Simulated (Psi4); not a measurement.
**AuBr (bromogold): TPSS/def2-SVP (core potential, sweep point 2)**

Aim: the vertical ionisation energy of AuBr (bromogold) at TPSS/def2-SVP (core potential, sweep point 2), from 2 runs. The job is set up through a Python script.

Program for the calculation: Psi4 1.11.

## Step 1: The molecule

AuBr: 2 atoms, total charge 0, spin state singlet. SMILES: `[Br][Au]`. Geometry: relaxed at PBE0-D4/def2-TZVP.

Bond lengths: Br1–Au2 2.350 Å.

## Step 2: A single-point energy at TPSS/def2-SVP (core potential, sweep point 2)

Input file calc.py:

```python
import psi4

psi4.set_memory('1600 MB')
psi4.set_num_threads(1)
psi4.core.set_output_file('psi4.out', False)

m = psi4.geometry("""
0 1
Br     1.91826099    -0.72735559     0.95676834
Au    -1.86270304     0.61359407    -0.94902046
units bohr
symmetry c1
""")

psi4.set_options(dict(basis='def2-SVP', reference='rks', puream=True, scf_type='pk', dft_radial_points=99, dft_spherical_points=590))

result, w = psi4.energy("tpss", molecule=m, return_wfn=True)
print('E =', round(result, 9))
for k, v in sorted(psi4.core.scalar_variables().items()):
    print(f'{k:45s} {v:18.10f}')
```

Run with:

```console
$ python calc.py
```

psi4.out:

```text
[...]
    !!!  WARNING: ECP capability is in beta. Please check occupations closely.  !!!
[...]
  Running in c1 symmetry.
[...]
  Nuclear repulsion =  149.728201061889820
[...]
  Multiplicity = 1
[...]
  Nalpha       = 27
  Nbeta        = 27
[...]
    Number of basis functions: 64
[...]
   @RKS iter   1: -2709.06472433310228   -1.35687e+00   2.30674e-02 ADIIS/DIIS
[...]
   @RKS iter  10: -2709.47573765023162   -9.29185e-09   1.29393e-07 DIIS
[...]
    Orbital Energies [Eh]
    ---------------------
    Doubly Occupied:
       1A   -481.659989     2A    -61.911819     3A    -55.763072
       4A    -55.758980     5A    -55.758980     6A     -8.469102
       7A     -6.318354     8A     -6.304350     9A     -6.304350
      10A     -4.048870    11A     -2.484093    12A     -2.480409
      13A     -2.480409    14A     -2.469993    15A     -2.469991
      16A     -2.273219    17A     -2.250473    18A     -2.250473
      19A     -0.702117    20A     -0.370810    21A     -0.321313
      22A     -0.321313    23A     -0.282001    24A     -0.282000
      25A     -0.263337    26A     -0.237931    27A     -0.237931
[...]
  @RKS Final Energy: -2709.47573765023162
   => Energetics <=
    Nuclear Repulsion Energy =            149.7282010618898198
    One-Electron Energy =               -4118.9783836444303233
    Two-Electron Energy =                1363.8012197547727737
    DFT Exchange-Correlation Energy =    -104.0267748224637927
    Empirical Dispersion Energy =           0.0000000000000000
    VV10 Nonlocal Energy =                  0.0000000000000000
    Total Energy =                      -2709.4757376502316220
[...]
 Multipole Moments:
 ------------------------------------------------------------------------------------
     Multipole            Electronic (a.u.)      Nuclear  (a.u.)        Total (a.u.)
 ------------------------------------------------------------------------------------
 L = 1.  Multiply by 2.5417464519 to convert [e a0] to [Debye]
 Dipole X            :          0.0000000            0.0000000            0.0000000
 Dipole Y            :         -0.0000000           -0.0000000           -0.0000000
 Dipole Z            :        -87.9732650           86.8423874           -1.1308776
 Magnitude           :                                                    1.1308776
[...]
```

Standard output:

```text
E = -2709.47573765
CURRENT ENERGY                                  -2709.4757376502
CURRENT REFERENCE ENERGY                        -2709.4757376502
DD SOLVATION ENERGY                                 0.0000000000
DFT FUNCTIONAL TOTAL ENERGY                     -2709.4757376502
DFT TOTAL ENERGY                                -2709.4757376502
DFT VV10 ENERGY                                     0.0000000000
DFT XC ENERGY                                    -104.0267748225
GRID ELECTRONS ALPHA                               27.0000003234
GRID ELECTRONS BETA                                27.0000003234
GRID ELECTRONS TOTAL                               54.0000006468
NUCLEAR REPULSION ENERGY                          149.7282010619
ONE-ELECTRON ENERGY                             -4118.9783836444
PCM POLARIZATION ENERGY                             0.0000000000
PE ENERGY                                           0.0000000000
SCF ITERATION ENERGY                            -2709.4757376502
SCF ITERATIONS                                     10.0000000000
SCF TOTAL ENERGY                                -2709.4757376502
TWO-ELECTRON ENERGY                              1363.8012197548
XC GRID RADIAL POINTS                              99.0000000000
XC GRID SPHERICAL POINTS                          590.0000000000
XC GRID TOTAL POINTS                           108346.0000000000
```

Run time: 6 s. Hardware: 1 thread of Intel Xeon 6975P-C (Granite Rapids), shared host; peak memory 0.64 GiB.

## Step 3: The doublet cation

Input file calc.py:

```python
import psi4

psi4.set_memory('1600 MB')
psi4.set_num_threads(1)
psi4.core.set_output_file('run.log', False)

molecule = psi4.geometry("""
1 2
Br     1.91826099    -0.72735559     0.95676834
Au    -1.86270304     0.61359407    -0.94902046
units au
symmetry c1
""")

psi4.set_options({
    'basis': 'def2-SVP',
    'reference': 'uks',
    'puream': True,
    'scf_type': 'pk',
    'dft_radial_points': 99,
    'dft_spherical_points': 590,
    'maxiter': 150,
})

e_tot = psi4.energy("tpss", molecule=molecule)
print(f'total energy {e_tot:.8f} hartree = {e_tot * 27.211386:.5f} eV')
for k, v in sorted(psi4.core.scalar_variables().items()):
    print(f'{k:45s} {v:18.10f}')
```

Run with:

```console
$ python calc.py
```

run.log:

```text
[...]
    !!!  WARNING: ECP capability is in beta. Please check occupations closely.  !!!
[...]
  Running in c1 symmetry.
[...]
  Nuclear repulsion =  149.728201061889820
[...]
  Multiplicity = 2
[...]
  Nalpha       = 27
  Nbeta        = 26
[...]
    Number of basis functions: 64
[...]
   @UKS iter   1: -2708.57440411242669   -8.66546e-01   2.37204e-02 ADIIS/DIIS
[...]
   @UKS iter  11: -2709.11088873881499   -3.25557e-07   5.95456e-07 DIIS
[...]
   @S^2 Observed:                7.524436116E-01
[...]
    Orbital Energies [Eh]
    ---------------------
    Alpha Occupied:
       1A   -481.966284     2A    -62.216963     3A    -56.068889
       4A    -56.066465     5A    -56.062704     6A     -8.775105
       7A     -6.622926     8A     -6.617763     9A     -6.604922
      10A     -4.319191    11A     -2.791567    12A     -2.791067
      13A     -2.781526    14A     -2.777592    15A     -2.775469
      16A     -2.546575    17A     -2.527690    18A     -2.511990
      19A     -1.002922    20A     -0.643033    21A     -0.607865
      22A     -0.584294    23A     -0.543836    24A     -0.543004
      25A     -0.538075    26A     -0.517956    27A     -0.507248
    Alpha Virtual:
[...]
  @UKS Final Energy: -2709.11088873881499
   => Energetics <=
    Nuclear Repulsion Energy =            149.7282010618898198
    One-Electron Energy =               -4103.4643790313693898
    Two-Electron Energy =                1348.3532956881686005
    DFT Exchange-Correlation Energy =    -103.7280064575040655
    Empirical Dispersion Energy =           0.0000000000000000
    VV10 Nonlocal Energy =                  0.0000000000000000
    Total Energy =                      -2709.1108887388149924
[...]
 Multipole Moments:
 ------------------------------------------------------------------------------------
     Multipole            Electronic (a.u.)      Nuclear  (a.u.)        Total (a.u.)
 ------------------------------------------------------------------------------------
 L = 1.  Multiply by 2.5417464519 to convert [e a0] to [Debye]
 Dipole X            :         -0.0000000            0.0000000           -0.0000000
 Dipole Y            :          0.0000000           -0.0000000            0.0000000
 Dipole Z            :        -86.8943256           86.8423874           -0.0519382
 Magnitude           :                                                    0.0519382
[...]
```

Standard output:

```text
total energy -2709.11088874 hartree = -73718.66211 eV
CURRENT ENERGY                                  -2709.1108887388
CURRENT REFERENCE ENERGY                        -2709.1108887388
DD SOLVATION ENERGY                                 0.0000000000
DFT FUNCTIONAL TOTAL ENERGY                     -2709.1108887388
DFT TOTAL ENERGY                                -2709.1108887388
DFT VV10 ENERGY                                     0.0000000000
DFT XC ENERGY                                    -103.7280064575
GRID ELECTRONS ALPHA                               27.0000003183
GRID ELECTRONS BETA                                26.0000003006
GRID ELECTRONS TOTAL                               53.0000006189
NUCLEAR REPULSION ENERGY                          149.7282010619
ONE-ELECTRON ENERGY                             -4103.4643790314
PCM POLARIZATION ENERGY                             0.0000000000
PE ENERGY                                           0.0000000000
SCF ITERATION ENERGY                            -2709.1108887388
SCF ITERATIONS                                     11.0000000000
SCF TOTAL ENERGY                                -2709.1108887388
TWO-ELECTRON ENERGY                              1348.3532956882
XC GRID RADIAL POINTS                              99.0000000000
XC GRID SPHERICAL POINTS                          590.0000000000
XC GRID TOTAL POINTS                           108346.0000000000
```

It took 9.9 s on 1 thread of Intel Xeon 6975P-C (Granite Rapids), shared host; peak memory 0.64 GiB.

## Step 4: What came out

At TPSS/def2-SVP (core potential, sweep point 2):

| quantity | value |
| --- | --- |
| singlet AuBr: total energy | -2709.47574 Eh |
| singlet AuBr: dipole moment | 2.87 D |
| singlet AuBr: HOMO energy | -6.47 eV |
| singlet AuBr: LUMO energy | -4.41 eV |
| singlet AuBr: HOMO–LUMO gap | 2.06 eV |
| doublet cation: total energy | -2709.11089 Eh |
| doublet cation: HOMO energy (highest over α and β) | -13.55 eV |
| doublet cation: LUMO energy (lowest over α and β) | -13.41 eV |
| doublet cation: ⟨S²⟩ | 0.752 |
| vertical ionisation energy (to the doublet cation) | 9.928 eV |

What this shows: Removing an electron at fixed nuclei costs 9.93 eV (229 kcal/mol). The negative HOMO energy of the first species, 6.47 eV, lies 3.45 eV below that difference.
